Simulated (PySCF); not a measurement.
**C7H7NO2: NMR shifts and electronic excitations in gas and solvents**

Aim: compute the NMR shifts and electronic excitations of C7H7NO2 (`CC(=O)Oc1cccnc1`), and see what a dielectric continuum does where one was used.

The runs use PySCF 2.14.0, with density-fitted response routines of our own; the level of theory stands in each step. All values are computed, except where a source is named. Atoms are numbered from 0 throughout.

### 1 The molecule as given

17 atoms, charge 0, multiplicity 1; geometry from: GFN2-xTB.

Bonds of the start (Å): C0–C1 1.50, C1–O2 1.20, C1–O3 1.35, O3–C4 1.38, C4–C5 1.39, C5–C6 1.39, C6–C7 1.39, C7–N8 1.32, N8–C9 1.32, C9–C4 1.39, C0–H10 1.09, C0–H11 1.09, C0–H12 1.09, C5–H13 1.08, C6–H14 1.08, C7–H15 1.08, C9–H16 1.08.

### 2 Relaxing the molecule at PBE0-D3(BJ)/def2-SVP

Job settings and geometry (Å):

```
{"job": {"xc": "PBE0", "basis": "def2-SVP", "d3": "d3bj", "grid": 1, "kind": "geom"}, "charge": 0, "multiplicity": 1}
C      3.277692     0.216583    -0.047481
C      1.878582     0.064181     0.483614
O      1.586588    -0.165918     1.623518
O      0.991312     0.232898    -0.518082
C     -0.372637     0.107937    -0.319679
C     -0.958991    -0.805356     0.546822
C     -2.343164    -0.844072     0.609399
C     -3.073791     0.017552    -0.192621
N     -2.513334     0.877661    -1.027382
C     -1.199053     0.924562    -1.091083
H      3.967162     0.361431     0.778448
H      3.548303    -0.689688    -0.586168
H      3.325821     1.052056    -0.739938
H     -0.357588    -1.460620     1.156258
H     -2.839060    -1.536263     1.271596
H     -4.154945     0.023394    -0.173776
H     -0.769896     1.635692    -1.783355
```

Log:

```text
step   0  E = -475.28907259  max force = 0.012790
step   1  E = -475.29052662  max force = 0.004139
step   2  E = -475.29055620  max force = 0.001105
step   3  E = -475.29056200  max force = 0.001427
step   4  E = -475.29057851  max force = 0.000618
step   5  E = -475.29057830  max force = 0.000790
step   6  E = -475.29058777  max force = 0.000239
optimisation converged
```

Run time: 1.8 min. Hardware: 1 thread, shared host.

The steps of the relaxation:

| step | energy from step 0 (eV) | largest force component (eV/Å) |
| --- | --- | --- |
| 0 | 0.0000 | 0.6577 |
| 1 | -0.0396 | 0.2128 |
| 2 | -0.0404 | 0.0568 |
| 3 | -0.0405 | 0.0734 |
| 4 | -0.0410 | 0.0318 |
| 5 | -0.0410 | 0.0406 |
| 6 | -0.0412 | 0.0123 |

Distances of close pairs at the start and the end, largest changes first:

| bond | before (Å) | after (Å) | change (Å) |
| --- | --- | --- | --- |
| C9–H16 | 1.081 | 1.096 | +0.015 |
| C7–H15 | 1.081 | 1.096 | +0.014 |
| C6–H14 | 1.079 | 1.092 | +0.013 |
| C0–H11 | 1.088 | 1.101 | +0.013 |
| C0–H12 | 1.086 | 1.098 | +0.012 |
| O3–C4 | 1.384 | 1.373 | -0.011 |
| C5–H13 | 1.078 | 1.088 | +0.010 |
| C0–H10 | 1.086 | 1.096 | +0.010 |

The end geometry stands in the next job.

| at the end point | value |
| --- | --- |
| point group (found at 0.08 Å tolerance) | C1 |
| rotational constants (GHz, main isotopes) | 3.807, 0.826, 0.700 |
| dipole moment (D) | 2.08 |

### 3 Nuclear shieldings: PBE0/pcSseg-1 in chloroform

Job settings and geometry (Å):

```
{"job": {"kind": "nmr", "xc": "PBE0", "basis": "pcSseg-1", "solvent": "chloroform", "pop": true}, "charge": 0, "multiplicity": 1}
C      3.130714     0.230039    -0.347284
C      1.760692     0.024753     0.221800
O      1.506020    -0.265034     1.355011
O      0.825210     0.194436    -0.748625
C     -0.521124     0.066989    -0.510853
C     -1.095751    -0.837577     0.379362
C     -2.486342    -0.866571     0.450714
C     -3.229699    -0.008447    -0.357041
N     -2.673471     0.849622    -1.209253
C     -1.350680     0.886365    -1.281195
H      3.851883     0.337271     0.470465
H      3.400266    -0.648253    -0.954276
H      3.152167     1.106432    -1.008382
H     -0.479863    -1.484528     1.001157
H     -2.988320    -1.555277     1.133745
H     -4.324460    -0.015835    -0.312950
H     -0.890330     1.590225    -1.984114
```

Level: GIAO PBE0/pcSseg-1 NMR shielding, non-relativistic, IEF-PCM chloroform.

Log:

```text
coarse grid: 15176 points
cycle   1  E = -475.3529013525  dE =  1.899e+00  |g| = 8.793e-01  |ddm| = 3.961e+00
cycle   2  E = -475.0770792817  dE =  2.758e-01  |g| = 1.509e+00  |ddm| = 1.569e+00
cycle   3  E = -475.4898156872  dE = -4.127e-01  |g| = 2.290e-01  |ddm| = 1.083e+00
cycle   4  E = -475.4988466660  dE = -9.031e-03  |g| = 7.839e-02  |ddm| = 1.989e-01
cycle   5  E = -475.4997883817  dE = -9.417e-04  |g| = 2.109e-02  |ddm| = 5.283e-02
cycle   6  E = -475.4998809763  dE = -9.259e-05  |g| = 4.846e-03  |ddm| = 1.686e-02
cycle   7  E = -475.4998857066  dE = -4.730e-06  |g| = 1.663e-03  |ddm| = 4.976e-03
final grid: 149472 points
cycle   8  E = -475.5772572391  dE = -2.633e-05  |g| = 1.317e-02  |ddm| = 3.710e-02
cycle   9  E = -475.5772164670  dE =  4.077e-05  |g| = 2.003e-02  |ddm| = 2.141e-02
cycle  10  E = -475.5772897484  dE = -7.328e-05  |g| = 1.559e-03  |ddm| = 1.272e-02
cycle  11  E = -475.5772902164  dE = -4.681e-07  |g| = 4.139e-04  |ddm| = 1.263e-03
cycle  12  E = -475.5772902422  dE = -2.575e-08  |g| = 1.705e-04  |ddm| = 3.668e-04
cycle  13  E = -475.5772902475  dE = -5.284e-09  |g| = 3.819e-05  |ddm| = 1.432e-04
cycle  14  E = -475.5772902477  dE = -2.784e-10  |g| = 1.528e-05  |ddm| = 4.019e-05
converged SCF energy = -475.5772902477

GIAO shielding tensors (ppm)
atom      isotropic    diamagn.    paramagn.     s11        s22        s33       span
  0 C      161.314     249.484     -88.170    139.159    152.618    192.164     53.004
  1 C       10.094     250.389    -240.295    -98.568     62.518     66.333    164.901
  2 O      -97.674     406.573    -504.246   -384.663   -200.961    292.604    677.267
  3 O       94.690     406.608    -311.918    -65.376    130.736    218.711    284.087
  4 C       31.760     257.218    -225.458    -67.124     44.082    118.322    185.446
  5 C       50.205     254.800    -204.595    -41.614     15.211    177.018    218.632
  6 C       55.103     257.748    -202.644    -56.250     47.348    174.212    230.461
  7 C       32.472     252.204    -219.732    -75.108     25.122    147.401    222.509
  8 N      -88.229     332.577    -420.806   -388.250   -171.957    295.521    683.771
  9 C       37.216     251.720    -214.504    -55.587     30.852    136.382    191.969
 10 H       29.238      26.438       2.800     25.141     27.676     34.898      9.757
 11 H       28.583      27.294       1.288     25.685     26.798     33.265      7.579
 12 H       28.764      28.403       0.361     24.403     28.320     33.569      9.165
 13 H       22.814      33.699     -10.886     17.734     21.954     28.753     11.018
 14 H       23.731      30.199      -6.468     20.776     23.356     27.062      6.287
 15 H       22.614      27.301      -4.687     18.731     22.952     26.159      7.428
 16 H       22.651      30.875      -8.224     18.396     21.798     27.760      9.364
```

It took 37 s on 1 thread, shared host.

The references, computed at this level on geometries of the same kind, shield at (ppm): 1H TMS 31.25, 13C TMS 185.2, 15N NH3 267.8, 17O H2O 341.0. Their shielding less the atom's gives the shift. The references are single molecules in the same continuum, so shifts against H2O, NH3, PH3, H3PO4 or CFCl3 are not on the usual liquid scales and can be off by tens of ppm. Atoms listed in one row are averaged.

| atoms | environment | σ (ppm) | δ (ppm) |
| --- | --- | --- | --- |
| C1 | ester carbonyl carbon | 10.1 | 175.1 |
| C4 | aromatic carbon bearing oxygen | 31.8 | 153.4 |
| C7 | aromatic CH next to a ring nitrogen | 32.5 | 152.7 |
| C9 | aromatic CH next to a ring nitrogen | 37.2 | 147.9 |
| C5 | aromatic CH | 50.2 | 135.0 |
| C6 | aromatic CH | 55.1 | 130.1 |
| C0 | methyl carbon α to a carbonyl | 161.3 | 23.9 |
| H15 | hydrogen on an aromatic CH next to a ring nitrogen | 22.61 | 8.63 |
| H16 | hydrogen on an aromatic CH next to a ring nitrogen | 22.65 | 8.60 |
| H13 | hydrogen on an aromatic CH | 22.81 | 8.43 |
| H14 | hydrogen on an aromatic CH | 23.73 | 7.52 |
| H10, H11, H12 | hydrogen on a methyl carbon α to a carbonyl | 28.86 | 2.39 |
| O2 | ester carbonyl oxygen | -97.7 | 438.6 |
| O3 | ester alkoxy oxygen | 94.7 | 246.3 |
| N8 | pyridine-type ring nitrogen | -88.2 | 356.0 |

Charges from the same density, by scheme (e):

| atoms | Mulliken | IAO | Hirshfeld | ESP fit |
| --- | --- | --- | --- | --- |
| C0 | -0.26 | -0.47 | -0.11 | -0.64 |
| C1 | 0.40 | 0.54 | 0.23 | 0.90 |
| O2 | -0.42 | -0.47 | -0.26 | -0.59 |
| O3 | -0.47 | -0.32 | -0.08 | -0.46 |
| C4 | 0.07 | 0.16 | 0.06 | 0.07 |
| C5 | 0.01 | -0.15 | -0.05 | 0.07 |
| C6 | -0.18 | -0.17 | -0.04 | -0.56 |
| C7 | 0.14 | -0.02 | 0.01 | 0.46 |
| N8 | -0.45 | -0.29 | -0.18 | -0.71 |
| C9 | 0.16 | -0.03 | 0.00 | 0.37 |

Mayer bond orders: C0–C1 1.03, C1–O2 1.97, C1–O3 1.02, O3–C4 0.88, C4–C5 1.39, C5–C6 1.41, C6–C7 1.41, C7–N8 1.45, N8–C9 1.49, C9–C4 1.37.

Ring of atoms C4, C5, C6, C7, N8, C9: NICS(0) -8.4, NICS(1) -11.1, NICS(1)zz -27.8 ppm (means of both faces).

### 4 Nuclear shieldings: PBE0/pcSseg-1 in cyclohexane

The job, as its differences from that of step 3:

```diff
@@ -1,2 +1,2 @@
-{"job": {"kind": "nmr", "xc": "PBE0", "basis": "pcSseg-1", "solvent": "chloroform", "pop": true}, "charge": 0, "multiplicity": 1}
+{"job": {"kind": "nmr", "xc": "PBE0", "basis": "pcSseg-1", "solvent": "cyclohexane", "pop": false}, "charge": 0, "multiplicity": 1}
 C      3.130714     0.230039    -0.347284
```

Method: GIAO PBE0/pcSseg-1 NMR shielding, non-relativistic, IEF-PCM cyclohexane.

Log:

```text
coarse grid: 15176 points
cycle   1  E = -475.3456827634  dE =  1.906e+00  |g| = 8.859e-01  |ddm| = 3.961e+00
cycle   2  E = -475.0405696204  dE =  3.051e-01  |g| = 1.561e+00  |ddm| = 1.652e+00
cycle   3  E = -475.4840370761  dE = -4.435e-01  |g| = 2.496e-01  |ddm| = 1.163e+00
cycle   4  E = -475.4949058340  dE = -1.087e-02  |g| = 8.266e-02  |ddm| = 2.195e-01
cycle   5  E = -475.4959521444  dE = -1.046e-03  |g| = 2.285e-02  |ddm| = 5.654e-02
cycle   6  E = -475.4960611521  dE = -1.090e-04  |g| = 5.460e-03  |ddm| = 1.856e-02
cycle   7  E = -475.4960672170  dE = -6.065e-06  |g| = 2.099e-03  |ddm| = 6.149e-03
final grid: 149472 points
cycle   8  E = -475.5734580059  dE = -2.524e-05  |g| = 1.328e-02  |ddm| = 3.704e-02
cycle   9  E = -475.5734126087  dE =  4.540e-05  |g| = 2.057e-02  |ddm| = 2.227e-02
cycle  10  E = -475.5734913963  dE = -7.879e-05  |g| = 1.678e-03  |ddm| = 1.349e-02
cycle  11  E = -475.5734919440  dE = -5.477e-07  |g| = 4.347e-04  |ddm| = 1.399e-03
cycle  12  E = -475.5734919727  dE = -2.868e-08  |g| = 1.755e-04  |ddm| = 3.899e-04
cycle  13  E = -475.5734919783  dE = -5.567e-09  |g| = 4.683e-05  |ddm| = 1.574e-04
cycle  14  E = -475.5734919787  dE = -4.494e-10  |g| = 1.805e-05  |ddm| = 5.022e-05
converged SCF energy = -475.5734919787

GIAO shielding tensors (ppm)
atom      isotropic    diamagn.    paramagn.     s11        s22        s33       span
  0 C      161.449     249.548     -88.099    139.164    153.392    191.792     52.628
  1 C       11.286     250.490    -239.204    -98.076     64.671     67.264    165.340
  2 O     -106.030     406.127    -512.158   -397.233   -212.504    291.647    688.880
  3 O       94.784     406.573    -311.789    -65.349    131.291    218.410    283.759
  4 C       32.018     257.315    -225.298    -66.518     44.271    118.300    184.818
  5 C       50.744     254.847    -204.103    -40.912     16.282    176.862    217.774
  6 C       55.758     258.013    -202.255    -55.456     49.203    173.527    228.982
  7 C       32.618     252.086    -219.469    -75.230     26.207    146.877    222.107
  8 N      -93.612     331.737    -425.349   -402.372   -173.799    295.334    697.707
  9 C       37.228     251.605    -214.376    -55.876     31.815    135.747    191.623
 10 H       29.275      26.548       2.727     25.196     27.724     34.906      9.711
 11 H       28.689      27.468       1.221     25.813     26.946     33.309      7.497
 12 H       28.844      28.537       0.307     24.500     28.426     33.606      9.106
 13 H       22.883      33.764     -10.882     17.805     22.023     28.820     11.016
 14 H       23.871      30.345      -6.474     20.951     23.457     27.205      6.254
 15 H       22.643      27.342      -4.699     18.805     22.872     26.254      7.450
 16 H       22.677      30.888      -8.210     18.479     21.730     27.822      9.343
```

Wall time 34 s (1 thread, shared host).

This run: δ C1 173.5, C4 152.8, C7 152.2, C9 147.6, H15 8.61, H16 8.58 ppm.

### 5 Shielding tensors: PBE0/pcSseg-1 in tetrahydrofuran

The job, as its differences from that of step 4:

```diff
@@ -1,2 +1,2 @@
-{"job": {"kind": "nmr", "xc": "PBE0", "basis": "pcSseg-1", "solvent": "cyclohexane", "pop": false}, "charge": 0, "multiplicity": 1}
+{"job": {"kind": "nmr", "xc": "PBE0", "basis": "pcSseg-1", "solvent": "tetrahydrofuran", "pop": false}, "charge": 0, "multiplicity": 1}
 C      3.130714     0.230039    -0.347284
```

With the program's defaults for keys left out, this is: GIAO PBE0/pcSseg-1 NMR shielding, non-relativistic, IEF-PCM tetrahydrofuran.

Log:

```text
coarse grid: 15176 points
cycle   1  E = -475.3552007992  dE =  1.897e+00  |g| = 8.772e-01  |ddm| = 3.961e+00
cycle   2  E = -475.0880425530  dE =  2.672e-01  |g| = 1.494e+00  |ddm| = 1.545e+00
cycle   3  E = -475.4916487203  dE = -4.036e-01  |g| = 2.227e-01  |ddm| = 1.060e+00
cycle   4  E = -475.5001538379  dE = -8.505e-03  |g| = 7.713e-02  |ddm| = 1.928e-01
cycle   5  E = -475.5010664044  dE = -9.126e-04  |g| = 2.062e-02  |ddm| = 5.183e-02
cycle   6  E = -475.5011546891  dE = -8.828e-05  |g| = 4.706e-03  |ddm| = 1.644e-02
cycle   7  E = -475.5011591434  dE = -4.454e-06  |g| = 1.567e-03  |ddm| = 4.730e-03
final grid: 149472 points
cycle   8  E = -475.5785241750  dE = -2.661e-05  |g| = 1.313e-02  |ddm| = 3.712e-02
cycle   9  E = -475.5784845049  dE =  3.967e-05  |g| = 1.989e-02  |ddm| = 2.119e-02
cycle  10  E = -475.5785564499  dE = -7.194e-05  |g| = 1.523e-03  |ddm| = 1.253e-02
cycle  11  E = -475.5785568973  dE = -4.475e-07  |g| = 4.043e-04  |ddm| = 1.226e-03
cycle  12  E = -475.5785569218  dE = -2.441e-08  |g| = 1.694e-04  |ddm| = 3.580e-04
cycle  13  E = -475.5785569270  dE = -5.202e-09  |g| = 3.629e-05  |ddm| = 1.396e-04
cycle  14  E = -475.5785569272  dE = -2.520e-10  |g| = 1.433e-05  |ddm| = 3.767e-05
converged SCF energy = -475.5785569272

GIAO shielding tensors (ppm)
atom      isotropic    diamagn.    paramagn.     s11        s22        s33       span
  0 C      161.266     249.463     -88.196    139.152    152.363    192.284     53.131
  1 C        9.709     250.356    -240.647    -98.726     61.627     66.226    164.953
  2 O      -94.924     406.718    -501.642   -380.496   -197.188    292.911    673.407
  3 O       94.629     406.615    -311.986    -65.420    130.502    218.806    284.226
  4 C       31.668     257.180    -225.512    -67.333     44.008    118.328    185.661
  5 C       50.015     254.779    -204.765    -41.858     14.830    177.072    218.930
  6 C       54.870     257.652    -202.781    -56.526     46.697    174.440    230.967
  7 C       32.425     252.247    -219.822    -75.061     24.766    147.570    222.631
  8 N      -86.410     332.868    -419.278   -383.488   -171.321    295.578    679.066
  9 C       37.214     251.760    -214.546    -55.484     30.532    136.594    192.077
 10 H       29.230      26.406       2.824     25.128     27.665     34.897      9.769
 11 H       28.546      27.237       1.309     25.642     26.749     33.249      7.607
 12 H       28.738      28.360       0.378     24.372     28.285     33.556      9.184
 13 H       22.789      33.676     -10.887     17.710     21.929     28.728     11.019
 14 H       23.683      30.148      -6.466     20.715     23.321     27.013      6.298
 15 H       22.604      27.288      -4.684     18.706     22.979     26.126      7.420
 16 H       22.643      30.871      -8.229     18.368     21.821     27.739      9.371
```

It took 33 s on 1 thread, shared host.

In short: δ C1 175.6, C4 153.6, C7 152.9, C9 148.1, H15 8.64, H16 8.60 ppm.

### 6 Shielding tensors: WP04/pcSseg-1 in chloroform

The job, as its differences from that of step 5:

```diff
@@ -1,2 +1,2 @@
-{"job": {"kind": "nmr", "xc": "PBE0", "basis": "pcSseg-1", "solvent": "tetrahydrofuran", "pop": false}, "charge": 0, "multiplicity": 1}
+{"job": {"kind": "nmr", "xc": "WP04", "basis": "pcSseg-1", "solvent": "chloroform", "pop": false}, "charge": 0, "multiplicity": 1}
 C      3.130714     0.230039    -0.347284
```

Level: GIAO WP04/pcSseg-1 NMR shielding, non-relativistic, IEF-PCM chloroform.

Log:

```text
coarse grid: 15176 points
cycle   1  E = -486.3647013841  dE =  1.752e+00  |g| = 1.292e+00  |ddm| = 4.042e+00
cycle   2  E = -485.6603313288  dE =  7.044e-01  |g| = 2.272e+00  |ddm| = 2.362e+00
cycle   3  E = -486.6200670158  dE = -9.597e-01  |g| = 4.671e-01  |ddm| = 1.763e+00
cycle   4  E = -486.6602532511  dE = -4.019e-02  |g| = 1.628e-01  |ddm| = 3.942e-01
cycle   5  E = -486.6640177560  dE = -3.765e-03  |g| = 5.884e-02  |ddm| = 1.162e-01
cycle   6  E = -486.6647278342  dE = -7.101e-04  |g| = 1.148e-02  |ddm| = 4.452e-02
cycle   7  E = -486.6647528683  dE = -2.503e-05  |g| = 5.121e-03  |ddm| = 1.249e-02
cycle   8  E = -486.6647591194  dE = -6.251e-06  |g| = 1.347e-03  |ddm| = 4.803e-03
final grid: 149472 points
cycle   9  E = -486.7795790530  dE = -5.850e-05  |g| = 1.145e-02  |ddm| = 4.576e-02
cycle  10  E = -486.7795378322  dE =  4.122e-05  |g| = 1.872e-02  |ddm| = 2.031e-02
cycle  11  E = -486.7796048964  dE = -6.706e-05  |g| = 2.470e-03  |ddm| = 1.257e-02
cycle  12  E = -486.7796060983  dE = -1.202e-06  |g| = 5.886e-04  |ddm| = 1.853e-03
cycle  13  E = -486.7796061502  dE = -5.197e-08  |g| = 2.649e-04  |ddm| = 5.375e-04
cycle  14  E = -486.7796061625  dE = -1.232e-08  |g| = 7.101e-05  |ddm| = 2.027e-04
cycle  15  E = -486.7796061634  dE = -8.957e-10  |g| = 2.834e-05  |ddm| = 7.199e-05
converged SCF energy = -486.7796061634

GIAO shielding tensors (ppm)
atom      isotropic    diamagn.    paramagn.     s11        s22        s33       span
  0 C      147.701     249.665    -101.964    127.098    138.595    177.410     50.311
  1 C       -3.860     252.614    -256.474   -113.751     49.832     52.337    166.088
  2 O      -98.232     409.004    -507.235   -372.508   -206.654    284.467    656.974
  3 O       81.253     409.134    -327.880    -81.738    120.581    204.917    286.654
  4 C       18.096     258.476    -240.380    -77.276     28.266    103.299    180.575
  5 C       37.733     256.303    -218.570    -54.124      3.555    163.770    217.894
  6 C       43.295     257.902    -214.608    -67.045     35.632    161.297    228.341
  7 C       20.182     252.851    -232.669    -88.463     13.969    135.039    223.503
  8 N      -96.533     331.151    -427.685   -385.251   -180.683    276.335    661.586
  9 C       25.369     253.701    -228.332    -67.565     18.319    125.354    192.919
 10 H       29.469      26.221       3.249     25.682     28.156     34.570      8.888
 11 H       28.911      27.706       1.205     26.274     27.283     33.175      6.901
 12 H       29.053      28.987       0.067     25.013     28.735     33.412      8.399
 13 H       23.412      35.059     -11.647     18.590     22.388     29.258     10.668
 14 H       24.313      30.444      -6.132     21.407     23.878     27.652      6.244
 15 H       23.189      27.022      -3.833     19.501     23.365     26.701      7.199
 16 H       23.239      31.752      -8.514     19.129     22.308     28.279      9.150
```

Wall time 37 s (1 thread, shared host).

In short: δ C1 177.0, C4 155.0, C7 152.9, C9 147.7, H15 8.36, H16 8.31 ppm.

### 7 NMR shieldings: wB97X-D/pcSseg-1 in chloroform

The job, as its differences from that of step 6:

```diff
@@ -1,2 +1,2 @@
-{"job": {"kind": "nmr", "xc": "WP04", "basis": "pcSseg-1", "solvent": "chloroform", "pop": false}, "charge": 0, "multiplicity": 1}
+{"job": {"kind": "nmr", "xc": "wB97X-D", "basis": "pcSseg-1", "solvent": "chloroform", "pop": false}, "charge": 0, "multiplicity": 1}
 C      3.130714     0.230039    -0.347284
```

With the program's defaults for keys left out, this is: GIAO wB97X-D/pcSseg-1 NMR shielding, non-relativistic, IEF-PCM chloroform.

Log:

```text
coarse grid: 15176 points
cycle   1  E = -475.6887921445  dE =  2.241e+00  |g| = 9.565e-01  |ddm| = 3.907e+00
cycle   2  E = -475.6004082239  dE =  8.838e-02  |g| = 1.252e+00  |ddm| = 1.333e+00
cycle   3  E = -475.8661456968  dE = -2.657e-01  |g| = 1.283e-01  |ddm| = 7.552e-01
cycle   4  E = -475.8683756286  dE = -2.230e-03  |g| = 7.240e-02  |ddm| = 1.171e-01
cycle   5  E = -475.8692627325  dE = -8.871e-04  |g| = 1.141e-02  |ddm| = 5.373e-02
cycle   6  E = -475.8692931310  dE = -3.040e-05  |g| = 4.195e-03  |ddm| = 1.566e-02
cycle   7  E = -475.8692980958  dE = -4.965e-06  |g| = 1.048e-03  |ddm| = 5.663e-03
final grid: 149472 points
cycle   8  E = -475.9521101863  dE = -2.348e-04  |g| = 5.445e-03  |ddm| = 4.725e-02
cycle   9  E = -475.9521137049  dE = -3.519e-06  |g| = 4.804e-03  |ddm| = 9.745e-03
cycle  10  E = -475.9521181030  dE = -4.398e-06  |g| = 1.140e-03  |ddm| = 3.648e-03
cycle  11  E = -475.9521183277  dE = -2.247e-07  |g| = 5.828e-04  |ddm| = 1.426e-03
cycle  12  E = -475.9521183989  dE = -7.125e-08  |g| = 1.299e-04  |ddm| = 5.235e-04
cycle  13  E = -475.9521184033  dE = -4.406e-09  |g| = 4.823e-05  |ddm| = 1.699e-04
cycle  14  E = -475.9521184044  dE = -1.106e-09  |g| = 1.743e-05  |ddm| = 1.013e-04
cycle  15  E = -475.9521184046  dE = -1.637e-10  |g| = 6.537e-06  |ddm| = 3.222e-05
converged SCF energy = -475.9521184046

GIAO shielding tensors (ppm)
atom      isotropic    diamagn.    paramagn.     s11        s22        s33       span
  0 C      160.559     249.153     -88.594    138.167    152.020    191.490     53.324
  1 C        8.890     250.563    -241.673   -100.761     60.786     66.644    167.405
  2 O      -95.493     407.321    -502.814   -383.204   -198.820    295.544    678.748
  3 O      102.692     407.344    -304.652    -56.217    142.704    221.588    277.805
  4 C       30.789     257.615    -226.826    -71.136     45.172    118.332    189.468
  5 C       48.598     255.441    -206.842    -44.947     13.784    176.958    221.906
  6 C       54.346     258.321    -203.976    -59.185     47.503    174.719    233.904
  7 C       31.222     252.309    -221.087    -78.718     24.449    147.934    226.652
  8 N      -88.948     333.441    -422.389   -386.933   -176.979    297.068    684.001
  9 C       35.926     252.245    -216.319    -58.978     30.053    136.704    195.681
 10 H       29.331      26.466       2.865     25.210     27.795     34.989      9.780
 11 H       28.695      27.384       1.311     25.822     26.911     33.352      7.530
 12 H       28.876      28.499       0.377     24.537     28.448     33.644      9.106
 13 H       22.896      33.924     -11.028     17.897     21.996     28.795     10.898
 14 H       23.830      30.206      -6.376     20.903     23.416     27.170      6.267
 15 H       22.727      27.320      -4.593     18.853     23.065     26.262      7.408
 16 H       22.745      31.100      -8.355     18.489     21.888     27.859      9.370
```

It took 46 s on 1 thread, shared host.

Key values: δ C1 176.4, C4 154.5, C7 154.1, C9 149.3, H15 8.63, H16 8.62 ppm.

[end of part 1 of 2]
